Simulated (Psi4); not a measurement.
# GaH5O (Ga(H2O)H3): DSD-PBEP86/aug-cc-pVDZ (density fitting for correlation), part 2 of 2

Psi4 1.11.

## (3) The doublet cation at the same level

Contents of job.json:

```json
{
  "schema_name": "qcschema_input",
  "schema_version": 1,
  "molecule": {
    "schema_name": "qcschema_molecule",
    "schema_version": 2,
    "symbols": ["Ga", "O", "H", "H", "H", "H", "H"],
    "geometry": [0.08987537, -0.16512427, -1.83823109, 0.00287238, -0.01530678, 2.15185004, -1.47221003, -0.42492382, 3.14628061, 1.09273413, 1.10197489, 3.09762017, 3.00661096, -0.09227533, -2.04734818, -1.38584955, 2.30198878, -2.42423516, -1.33403326, -2.70633347, -2.08595529],
    "molecular_charge": 1,
    "molecular_multiplicity": 2,
    "fix_symmetry": "c1"
  },
  "driver": "energy",
  "model": {
    "method": "dsd-pbep86",
    "basis": "aug-cc-pVDZ"
  },
  "keywords": {
    "reference": "uks",
    "puream": true,
    "e_convergence": 1e-09,
    "d_convergence": 1e-08,
    "scf_type": "pk",
    "dft_radial_points": 99,
    "dft_spherical_points": 590,
    "num_frozen_docc": 10,
    "maxiter": 200
  }
}
```

On the command line:

```console
psi4 --qcschema job.json -n 1 --memory 1600MB
```

stdout:

```text
Psi4 1.11 release

   => Loading Basis Set <=

    Name: AUG-CC-PVDZ
    Role: ORBITAL
    Keyword: BASIS

         ---------------------------------------------------------
                                   SCF
                              UKS Reference
                        1 Threads,   1525 MiB Core
         ---------------------------------------------------------

  ==> Geometry <==

    Molecular point group: c1
    Full point group: C1

    Geometry (in Bohr), charge = 1, multiplicity = 2:

       Center              X                  Y                   Z               Mass
    ------------   -----------------  -----------------  -----------------  -----------------
         GA           0.021542690864    -0.037908597304    -0.808896223617    68.925573500000
         O           -0.065460299136     0.111908892696     3.181184906383    15.994914619570
         H           -1.540542709136    -0.297708147304     4.175615476383     1.007825032230
         H            1.024401450864     1.229190562696     4.126955036383     1.007825032230
         H            2.938278280864     0.034940342696    -1.018013313617     1.007825032230
         H           -1.454182229136     2.429204452696    -1.394900293617     1.007825032230
         H           -1.402365939136    -2.579117797304    -1.056620423617     1.007825032230

  Running in c1 symmetry.

  Rotational constants: A =      1.99036  B =      0.23213  C =      0.22808 [cm^-1]
  Rotational constants: A =  59669.62876  B =   6959.13408  C =   6837.56973 [MHz]
  Nuclear repulsion =  121.018581049016902

  Charge       = 1
  Multiplicity = 2
  Electrons    = 43
  Nalpha       = 22
  Nbeta        = 21

  ==> Algorithm <==

  SCF Algorithm Type is PK.
  DIIS enabled.
  MOM disabled.
  Fractional occupation disabled.
  Guess Type is SAD.
  Energy threshold   = 1.00e-09
  Density threshold  = 1.00e-08
  Integral threshold = 1.00e-12

  ==> Primary Basis <==

  Basis Set: AUG-CC-PVDZ
    Blend: AUG-CC-PVDZ
    Number of shells: 48
    Number of basis functions: 104
    Number of Cartesian functions: 109
    Spherical Harmonics?: true
    Max angular momentum: 2

  ==> DFT Potential <==

   => LibXC <=

    Version 7.1.2

   => Composite Functional: DSD-PBEP86 <=

    DSD-PBEP86 SCS Double Hybrid XC Functional (not dispersion corrected)

    Deriv               =              1
    GGA                 =           TRUE
    Meta                =          FALSE

    Exchange Hybrid     =           TRUE
    MP2 Hybrid          =           TRUE

   => Exchange Functionals <=

    0.2800     XC_GGA_X_PBE

   => Exact (HF) Exchange <=

    0.7200               HF

   => Correlation Functionals <=

    0.4400     XC_GGA_C_P86

   => MP2 Correlation <=

    MP2 SCS Hybrid      =           TRUE
    MP2 OS Alpha        =       0.510000
    MP2 SS Alpha        =       0.360000

   => LibXC Density Thresholds  <==

    XC_GGA_C_P86:  1.00E-15
    XC_GGA_X_PBE:  1.00E-15

   => Molecular Quadrature <=

    Radial Scheme          =       TREUTLER
    Pruning Scheme         =           NONE
    Nuclear Scheme         =       TREUTLER

    Blocking Scheme        =         OCTREE
    BS radius alpha        =              1
    Pruning alpha          =              1
    Radial Points          =             99
    Spherical Points       =            590
    Total Points           =         394099
    Total Blocks           =           2853
    Max Points             =            256
    Max Functions          =            104
    Weights Tolerance      =       1.00E-15

  ==> Integral Setup <==

  Using in-core PK algorithm.
   Calculation information:
      Number of atoms:                   7
      Number of AO shells:              48
      Number of primitives:            153
      Number of atomic orbitals:       109
      Number of basis functions:       104

      Integral cutoff                 1.00e-12
      Number of threads:                 1

  Performing in-core PK
  Using 29817060 doubles for integral storage.
  We computed 692027 shell quartets total.
  Whereas there are 692076 unique shell quartets.

  ==> DiskJK: Disk-Based J/K Matrices <==

    J tasked:                  Yes
    K tasked:                  Yes
    wK tasked:                  No
    Memory [MiB]:              892
    Schwarz Cutoff:          1E-12

  Cached 20.0% of DFT collocation blocks in 0.224 [GiB].

  Minimum eigenvalue in the overlap matrix is 3.9283159185E-04.
  Reciprocal condition number of the overlap matrix is 4.3985899342E-05.
    Using symmetric orthogonalization.

  ==> Pre-Iterations <==

  SCF Guess: Superposition of Atomic Densities via on-the-fly atomic UHF (no occupation information).

   -------------------------
    Irrep   Nso     Nmo
   -------------------------
     A        104     104
   -------------------------
    Total     104     104
   -------------------------

  ==> Iterations <==

                        Total Energy        Delta E     RMS |[F,P]|

   @UKS iter SAD: -1997.32849368051893   -1.99733e+03   0.00000e+00
   @UKS iter   1: -2000.66298142857659   -3.33449e+00   1.17148e-02 ADIIS/DIIS
   @UKS iter   2: -2001.25409771910245   -5.91116e-01   7.82460e-03 ADIIS/DIIS
   @UKS iter   3: -2001.48047806224918   -2.26380e-01   8.38170e-04 ADIIS/DIIS
   @UKS iter   4: -2001.48891391465372   -8.43585e-03   5.10831e-04 ADIIS/DIIS
   @UKS iter   5: -2001.49137088942757   -2.45697e-03   2.04649e-04 ADIIS/DIIS
   @UKS iter   6: -2001.49258902286761   -1.21813e-03   7.00518e-05 DIIS
   @UKS iter   7: -2001.49272504576334   -1.36023e-04   1.87156e-05 DIIS
   @UKS iter   8: -2001.49273317322263   -8.12746e-06   7.93257e-06 DIIS
   @UKS iter   9: -2001.49273506904160   -1.89582e-06   3.22701e-06 DIIS
   @UKS iter  10: -2001.49273547596181   -4.06920e-07   1.31077e-06 DIIS
   @UKS iter  11: -2001.49273557310471   -9.71429e-08   6.82600e-07 DIIS
   @UKS iter  12: -2001.49273560987285   -3.67681e-08   5.58174e-07 DIIS
   @UKS iter  13: -2001.49273564188593   -3.20131e-08   5.18638e-07 DIIS
   @UKS iter  14: -2001.49273567600471   -3.41188e-08   4.98007e-07 DIIS
   @UKS iter  15: -2001.49273576154519   -8.55405e-08   4.51803e-07 DIIS
   @UKS iter  16: -2001.49273602950007   -2.67955e-07   2.34654e-07 DIIS
   @UKS iter  17: -2001.49273610004479   -7.05447e-08   7.46608e-08 DIIS
   @UKS iter  18: -2001.49273610250179   -2.45700e-09   2.27606e-08 DIIS
   @UKS iter  19: -2001.49273610272462   -2.22826e-10   9.01242e-09 DIIS
  Energy and wave function converged.

  ==> Post-Iterations <==

   Electrons on quadrature grid:
      Nalpha   =   21.9999975483 ; deviation = -2.452e-06
      Nbeta    =   20.9999979846 ; deviation = -2.015e-06
      Ntotal   =   42.9999955329 ; deviation = -4.467e-06

   @Spin Contamination Metric:   2.077653681E-02
   @S^2 Expected:                7.500000000E-01
   @S^2 Observed:                7.707765368E-01
   @S   Expected:                5.000000000E-01
   @S   Observed:                5.000000000E-01

    Orbital Energies [Eh]
    ---------------------

    Alpha Occupied:

       1A   -376.928671     2A    -47.677637     3A    -42.148081
       4A    -42.147483     5A    -42.145290     6A    -20.351990
       7A     -6.356826     8A     -4.517508     9A     -4.512499
      10A     -4.506978    11A     -1.514799    12A     -1.344709
      13A     -1.336748    14A     -1.333502    15A     -1.330026
      16A     -1.327264    17A     -0.933101    18A     -0.887110
      19A     -0.799355    20A     -0.723419    21A     -0.681185
      22A     -0.618595

    Alpha Virtual:

      23A     -0.160413    24A     -0.109514    25A     -0.099804
      26A     -0.095708    27A     -0.081107    28A     -0.070518
      29A     -0.065612    30A     -0.054097    31A     -0.048672
      32A     -0.026340    33A     -0.022533    34A     -0.012989
      35A     -0.012149    36A      0.003683    37A      0.016473
      38A      0.029577    39A      0.052838    40A      0.054229
      41A      0.070962    42A      0.073841    43A      0.096952
      44A      0.107959    45A      0.123047    46A      0.138001
      47A      0.155403    48A      0.167173    49A      0.169333
      50A      0.175525    51A      0.188976    52A      0.199200
      53A      0.253935    54A      0.257694    55A      0.276921
      56A      0.311014    57A      0.313882    58A      0.325017
      59A      0.358499    60A      0.378599    61A      0.390201
      62A      0.399576    63A      0.425721    64A      0.446978
      65A      0.448748    66A      0.516422    67A      0.531469
      68A      0.602731    69A      0.634289    70A      0.636789
      71A      0.656619    72A      0.687197    73A      0.818735
      74A      0.838872    75A      0.844903    76A      0.927227
      77A      0.957677    78A      1.002769    79A      1.130933
      80A      1.217156    81A      1.234549    82A      1.441608
      83A      1.456712    84A      1.583448    85A      1.595677
      86A      1.627016    87A      1.652079    88A      1.677969
      89A      1.732140    90A      1.782055    91A      1.792261
      92A      1.815580    93A      1.913342    94A      2.013297
      95A      2.155966    96A      2.169031    97A      2.265123
      98A      2.542707    99A      2.636039   100A      3.302870
     101A      3.336859   102A      3.422758   103A      3.698879
     104A      3.901799

    Beta Occupied:

       1A   -376.928524     2A    -47.677267     3A    -42.147412
       4A    -42.145721     5A    -42.144923     6A    -20.351316
       7A     -6.355871     8A     -4.512739     9A     -4.511157
      10A     -4.506573    11A     -1.512984    12A     -1.336776
      13A     -1.334753    14A     -1.330830    15A     -1.327654
      16A     -1.326195    17A     -0.932797    18A     -0.852615
      19A     -0.724568    20A     -0.698237    21A     -0.577888

    Beta Virtual:

      22A     -0.372790    23A     -0.158577    24A     -0.106074
      25A     -0.091025    26A     -0.087290    27A     -0.074067
      28A     -0.063979    29A     -0.057041    30A     -0.053738
      31A     -0.047064    32A     -0.017129    33A     -0.011524
      34A     -0.010462    35A     -0.007442    36A      0.003630
      37A      0.020902    38A      0.039305    39A      0.054771
      40A      0.057266    41A      0.074325    42A      0.079465
      43A      0.102343    44A      0.121371    45A      0.136433
      46A      0.141504    47A      0.162364    48A      0.171258
      49A      0.175693    50A      0.187897    51A      0.191787
      52A      0.216698    53A      0.255417    54A      0.261994
      55A      0.283986    56A      0.316819    57A      0.319451
      58A      0.327550    59A      0.361964    60A      0.392574
      61A      0.394648    62A      0.399888    63A      0.430319
      64A      0.447614    65A      0.454576    66A      0.528152
      67A      0.535803    68A      0.617610    69A      0.634883
      70A      0.650540    71A      0.660229    72A      0.689052
      73A      0.845466    74A      0.848882    75A      0.882339
      76A      0.934243    77A      0.974966    78A      1.015738
      79A      1.141551    80A      1.223667    81A      1.238584
      82A      1.488798    83A      1.507760    84A      1.624119
      85A      1.638209    86A      1.638763    87A      1.675775
      88A      1.710628    89A      1.741922    90A      1.786611
      91A      1.805393    92A      1.822722    93A      1.951018
      94A      2.023513    95A      2.157780    96A      2.169731
      97A      2.265924    98A      2.543879    99A      2.637151
     100A      3.304459   101A      3.338716   102A      3.423199
     103A      3.700206   104A      3.901899

    Final Occupation by Irrep:
              A
    DOCC [    21 ]
    SOCC [     1 ]
    NA   [    22 ]
    NB   [    21 ]

  @UKS Final Energy: -2001.49273610272462

   => Energetics <=

    Nuclear Repulsion Energy =            121.0185810490169018
    One-Electron Energy =               -3020.6833182182235760
    Two-Electron Energy =                 922.3309180066775070
    DFT Exchange-Correlation Energy =     -24.1589169401957236
    Empirical Dispersion Energy =           0.0000000000000000
    VV10 Nonlocal Energy =                  0.0000000000000000
    Total Energy =                      -2001.4927361027246207

  UHF NO Occupations:
  HONO-2 :   20  A 1.9975079
  HONO-1 :   21  A 1.9921618
  HONO-0 :   22  A 1.0000000
  LUNO+0 :   23  A 0.0078382
  LUNO+1 :   24  A 0.0024921
  LUNO+2 :   25  A 0.0000499
  LUNO+3 :   26  A 0.0000220

Computation Completed

Properties will be evaluated at   0.000000,   0.000000,   0.000000 [a0]

Properties computed using the SCF density matrix

 Multipole Moments:

 ------------------------------------------------------------------------------------
     Multipole            Electronic (a.u.)      Nuclear  (a.u.)        Total (a.u.)
 ------------------------------------------------------------------------------------

 L = 1.  Multiply by 2.5417464519 to convert [e a0] to [Debye]
 Dipole X            :         -0.2129773           -0.2902701           -0.5032474
 Dipole Y            :          0.3546899            0.5366140            0.8913039
 Dipole Z            :         -4.2403506            5.2067328            0.9663822
 Magnitude           :                                                    1.4076843

 ------------------------------------------------------------------------------------

	total time  =         33 seconds =       0.55 minutes

   => Loading Basis Set <=

    Name: (AUG-CC-PVDZ AUX)
    Role: RIFIT
    Keyword: DF_BASIS_MP2

	 --------------------------------------------------------
	                          DF-MP2
	      2nd-Order Density-Fitted Moller-Plesset Theory
	              UMP2 Wavefunction,   1 Threads

	 --------------------------------------------------------

	 --------------------------------------------------------
	                 NBF =   104, NAUX =   317
	 --------------------------------------------------------
	   CLASS    FOCC     OCC    AOCC    AVIR     VIR    FVIR
	   ALPHA      10      22      12      82      82       0
	    BETA      10      21      11      83      83       0
	 --------------------------------------------------------

	-----------------------------------------------------------
	 ==================> DF-MP2 Energies <====================
	-----------------------------------------------------------
	 Reference Energy          =   -2001.4927361027246207 [Eh]
	 Singles Energy            =      -0.0000000000000000 [Eh]
	 Same-Spin Energy          =      -0.0818558887253375 [Eh]
	 Opposite-Spin Energy      =      -0.2663513541977710 [Eh]
	 Correlation Energy        =      -0.3482072429231085 [Eh]
	 Total Energy              =   -2001.8409433456477018 [Eh]
	-----------------------------------------------------------
	 ================> DF-SCS-MP2 Energies <==================
	-----------------------------------------------------------
	 SCS Same-Spin Scale       =       0.3600000000000000 [-]
	 SCS Opposite-Spin Scale   =       0.5100000000000000 [-]
	 SCS Same-Spin Energy      =      -0.0294681199411215 [Eh]
	 SCS Opposite-Spin Energy  =      -0.1358391906408632 [Eh]
	 SCS Correlation Energy    =      -0.3469069212791043 [Eh]
	 SCS Total Energy          =   -2001.8396430240036352 [Eh]
	-----------------------------------------------------------

    DSD-PBEP86 Energy Summary
    -------------------------
    DFT Reference Energy                  = -2001.4927361027246207
    Scaled MP2 Correlation                =    -0.1653073105819847
    @Final double-hybrid DFT total energy = -2001.6580434133065864

	total time  =          0 seconds =       0.00 minutes

    Psi4 run time: 0:00:33.84
```

The result, in JSON:

```text
{
 "driver": "energy",
 "model": {
  "method": "dsd-pbep86",
  "basis": "aug-cc-pVDZ"
 },
 "success": true,
 "return_result": -2001.6580434133066,
 "properties": {
  "calcinfo_nbasis": 104,
  "calcinfo_nmo": 104,
  "calcinfo_nalpha": 22,
  "calcinfo_nbeta": 21,
  "calcinfo_natom": 7,
  "nuclear_repulsion_energy": 121.0185810490169,
  "return_energy": -2001.6580434133066,
  "scf_one_electron_energy": -3020.6833182182236,
  "scf_two_electron_energy": 922.3309180066775,
  "scf_xc_energy": -24.158916940195724,
  "scf_dipole_moment": [-0.5032473913788262, 0.8913039077123562, 0.966382240665479],
  "scf_total_energy": -2001.4927361027246,
  "scf_iterations": 19
 }
}
```

It took 35 s on 1 thread of AMD EPYC 9R45 (Zen 5), shared host; peak memory 0.88 GiB.

## (4) Results

What follows sums up all 2 parts.

Level: DSD-PBEP86/aug-cc-pVDZ (density fitting for correlation), 10 core orbitals frozen.

| quantity | value |
| --- | --- |
| singlet GaH5O: total energy | -2002.03134 Eh |
| singlet GaH5O: HOMO energy (SCF part's orbitals) | -9.56 eV |
| singlet GaH5O: LUMO energy (SCF part's orbitals) | -0.02 eV |
| singlet GaH5O: HOMO–LUMO gap (SCF part's orbitals) | 9.53 eV |
| doublet cation: total energy | -2001.65804 Eh |
| doublet cation: HOMO energy (SCF part's orbitals) (highest over α and β) | -15.73 eV |
| doublet cation: LUMO energy (SCF part's orbitals) (lowest over α and β) | -10.14 eV |
| doublet cation: ⟨S²⟩ | 0.771 |
| vertical ionisation energy (to the doublet cation) | 10.158 eV |

**Reading.** Removing an electron at fixed nuclei costs 10.16 eV (234 kcal/mol). The negative HOMO energy of the first species, 9.56 eV, lies 0.60 eV below that difference.
